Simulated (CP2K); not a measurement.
# SiNH5Se+ (SMILES [NH2+][SiH2][SeH]): PM6

What is the vertical ionisation energy of SiNH5Se+ at PM6? 

The calculation is run with CP2K 2026.2.

4 further runs of the same task are left out: 3 that didn't finish, 1 set aside as unsound or not needed.

## 1. Starting point

The species is SiNH5Se+ (8 atoms), meant as a doublet with charge +1. SMILES: `[NH2+][SiH2][SeH]`. Geometry: a GFN2-xTB relaxation, a rough one for these elements and not checked as a minimum. This is one conformer, not always the lowest.

Bond lengths: N1–Si2 1.690 Å, Si2–Se3 2.602 Å, N1–H4 1.011 Å, N1–H5 1.011 Å, Si2–H6 1.452 Å, Si2–H7 1.452 Å, Se3–H8 1.450 Å. Angles: N1–Si2–Se3 104.4°, N1–Si2–H6 112.8°, N1–Si2–H7 114.7°, Se3–Si2–H6 97.4°, Se3–Si2–H7 96.1°, Si2–N1–H4 124.2°, Si2–N1–H5 124.3°, Si2–Se3–H8 97.0°, H6–Si2–H7 125.1°, H4–N1–H5 111.0°.

## 2. The energy at PM6

molecule.xyz reads:

```xyz
8

N     -0.876260     0.357030    -0.792440
Si     0.560870     0.643760     0.049190
Se     1.145560    -1.649270     1.132110
H     -0.918800     0.017130    -1.744090
H     -1.793540     0.624830    -0.462260
H      0.353190     1.385190     1.280410
H      1.745760     0.728080    -0.785180
H     -0.216790    -2.106740     1.322270
```

calc.inp reads:

```
&GLOBAL
  PROJECT_NAME calc
  RUN_TYPE ENERGY
  PRINT_LEVEL MEDIUM
&END GLOBAL

&FORCE_EVAL
  METHOD QS
  &DFT
    CHARGE 1
    MULTIPLICITY 2
    LSD T
    ! Quickstep
    &QS
      METHOD PM6
      EPS_DEFAULT 1.0E-10
      &SE
        &COULOMB
          CUTOFF [angstrom] 50
          RC_RANGE [angstrom] 0
        &END COULOMB
        &EXCHANGE
          CUTOFF [angstrom] 50
          RC_RANGE [angstrom] 0
        &END EXCHANGE
      &END SE
    &END QS
    &POISSON
      PERIODIC NONE
      POISSON_SOLVER ANALYTIC
    &END POISSON
    &SCF
      SCF_GUESS ATOMIC
      EPS_SCF 1.0E-07
      MAX_SCF 50
      &OT
        MINIMIZER DIIS
        PRECONDITIONER FULL_ALL
      &END OT
      &OUTER_SCF
        EPS_SCF 1.0E-07
        MAX_SCF 10
      &END OUTER_SCF
    &END SCF
    ! extra output
    &PRINT
      &MOMENTS
        PERIODIC F
        REFERENCE COM
        MAX_MOMENT 1
      &END MOMENTS
      &MO_CUBES
        NLUMO 3
        NHOMO -1
        WRITE_CUBE F
      &END MO_CUBES
      &HIRSHFELD OFF
      &END HIRSHFELD
    &END PRINT
  &END DFT
  &SUBSYS
    ! vacuum box
    &CELL
      ABC 15.5 15.5 15.1
      PERIODIC NONE
    &END CELL
    &TOPOLOGY
      COORD_FILE_NAME molecule.xyz
      COORD_FILE_FORMAT XYZ
      &CENTER_COORDINATES
      &END CENTER_COORDINATES
    &END TOPOLOGY
  &END SUBSYS
&END FORCE_EVAL
```

Command:

```sh
$ OMP_NUM_THREADS=1 cp2k.psmp -i calc.inp -o calc.out
```

The program printed:

```text
CP2K| version string:                                       CP2K version 2026.2
[...]
 GLOBAL| Method name                                                        CP2K
[...]
 GLOBAL| Run type                                                         ENERGY
[...]
                             - Atoms:                                          8
[...]
                             - Spherical basis functions:                     22
[...]
 Number of electrons:                                                         10
[...]
     1 OT DIIS     0.15E+00    0.0     0.18894691       -12.8035222105 -1.28E+01
[...]
     8 OT DIIS     0.15E+00    0.0     0.00000006       -16.7094002816 -5.18E-12
  *** SCF run converged in     8 steps ***
  Core-core repulsion energy [eV]:                            785.08964808931978
  Core Hamiltonian energy [eV]:                              -679.01379927556604
  Two-electron integral energy [eV]:                        -1121.52350777926063
  Electronic energy [eV]:                                   -1239.77555316519624
  Total energy [eV]:                                         -454.68590507587652
  Atomic reference energy [eV]:                               462.14069935092476
  Heat of formation [kcal/mol]:                               171.91165357724586
[...]
 SE_DIPOLE| Moment [Debye]          2.18887461      -1.69556843       1.29912873
 SE_DIPOLE| Derivative [a.u.]       0.00000000       0.00000000       0.00000000
 *** WARNING in qs_scf_post_se.F:140 :: Printing of MO cube files not ***
 *** implemented for Semi-Empirical method.                           ***
 ENERGY| Total FORCE_EVAL ( QS ) energy [hartree]            -16.709400281615032
[...]
```

Run time: 1.7 s. Hardware: 1 thread of Intel Xeon Platinum 8488C (Sapphire Rapids), shared host; peak memory 0.19 GiB.

## 3. Singlet [SiNH5Se]2+

molecule.xyz is that of step 2.

run.inp reads:

```
&FORCE_EVAL
 METHOD Quickstep
 &DFT
  CHARGE 2
  &QS
   METHOD PM6
   EPS_DEFAULT 1.0E-10
   &SE
    &COULOMB
     CUTOFF [angstrom] 50
     RC_RANGE [angstrom] 0
    &END COULOMB
    &EXCHANGE
     CUTOFF [angstrom] 50
     RC_RANGE [angstrom] 0
    &END EXCHANGE
   &END SE
  &END QS
  &POISSON
   PERIODIC NONE
   POISSON_SOLVER ANALYTIC
  &END POISSON
  &SCF
   SCF_GUESS ATOMIC
   EPS_SCF 1.0E-07
   MAX_SCF 100
   ADDED_MOS 2
   &DIAGONALIZATION
    ALGORITHM STANDARD
   &END DIAGONALIZATION
   &MIXING
    METHOD DIRECT_P_MIXING
    ALPHA 0.4
   &END MIXING
  &END SCF
  &PRINT
   &MOMENTS
    PERIODIC F
    REFERENCE COM
    MAX_MOMENT 1
   &END MOMENTS
   &MO ON
    ENERGIES T
    OCCUPATION_NUMBERS T
    NDIGITS 6
    &EACH
     QS_SCF 0
    &END EACH
    ADD_LAST NUMERIC
   &END MO
   &HIRSHFELD OFF
   &END HIRSHFELD
  &END PRINT
 &END DFT
 &SUBSYS
  &CELL
   ABC 15.5 15.5 15.1
   PERIODIC NONE
  &END CELL
  &TOPOLOGY
   COORD_FILE_NAME molecule.xyz
   COORD_FILE_FORMAT XYZ
   &CENTER_COORDINATES
   &END CENTER_COORDINATES
  &END TOPOLOGY
 &END SUBSYS
&END FORCE_EVAL

&GLOBAL
 PROJECT run
 RUN_TYPE ENERGY
 PRINT_LEVEL MEDIUM
&END GLOBAL
```

Command:

```sh
$ OMP_NUM_THREADS=1 cp2k.psmp -i run.inp > run.out 2>&1
```

The program printed:

```text
CP2K| version string:                                       CP2K version 2026.2
[...]
 GLOBAL| Method name                                                        CP2K
[...]
 GLOBAL| Run type                                                         ENERGY
[...]
                             - Atoms:                                          8
[...]
                             - Spherical basis functions:                     22
[...]
 Number of electrons:                                                         18
[...]
     1 P_Mix/Diag. 0.40E+00    0.0     1.22088946       -11.8705688874 -1.19E+01
[...]
    56 DIIS/Diag.  0.55E-07    0.0     0.00000010       -16.1642419578 -2.13E-14
  *** SCF run converged in    56 steps ***
  Core-core repulsion energy [eV]:                            785.08964808931978
  Core Hamiltonian energy [eV]:                              -650.16956742768275
  Two-electron integral energy [eV]:                        -1149.54294664946360
  Electronic energy [eV]:                                   -1224.94104075241444
  Total energy [eV]:                                         -439.85139266309477
  Atomic reference energy [eV]:                               462.14069935092476
  Heat of formation [kcal/mol]:                               514.00366373898464
[...]
 SE_DIPOLE| Moment [Debye]          1.55567919      -1.14676563       0.51702980
 SE_DIPOLE| Derivative [a.u.]       0.00000000       0.00000000       0.00000000
 ENERGY| Total FORCE_EVAL ( QS ) energy [hartree]            -16.164241957768613
[...]
```

It took 1 s on 1 thread of Intel Xeon Platinum 8488C (Sapphire Rapids), shared host; peak memory 0.18 GiB.

## 4. Summary of results

At PM6:

| quantity | value |
| --- | --- |
| doublet SiNH5Se+: total energy | -16.70940 Eh |
| doublet SiNH5Se+: heat of formation | 171.9 kcal/mol |
| singlet [SiNH5Se]2+: total energy | -16.16424 Eh |
| singlet [SiNH5Se]2+: HOMO energy | -18.90 eV |
| singlet [SiNH5Se]2+: LUMO energy | -14.45 eV |
| singlet [SiNH5Se]2+: HOMO–LUMO gap | 4.45 eV |
| singlet [SiNH5Se]2+: heat of formation | 514.0 kcal/mol |
| vertical ionisation energy (to the singlet dication) | 14.835 eV |

Removing an electron at fixed nuclei costs 14.83 eV (342 kcal/mol). Only the singlet of the ionised species was computed; a triplet could lie lower.
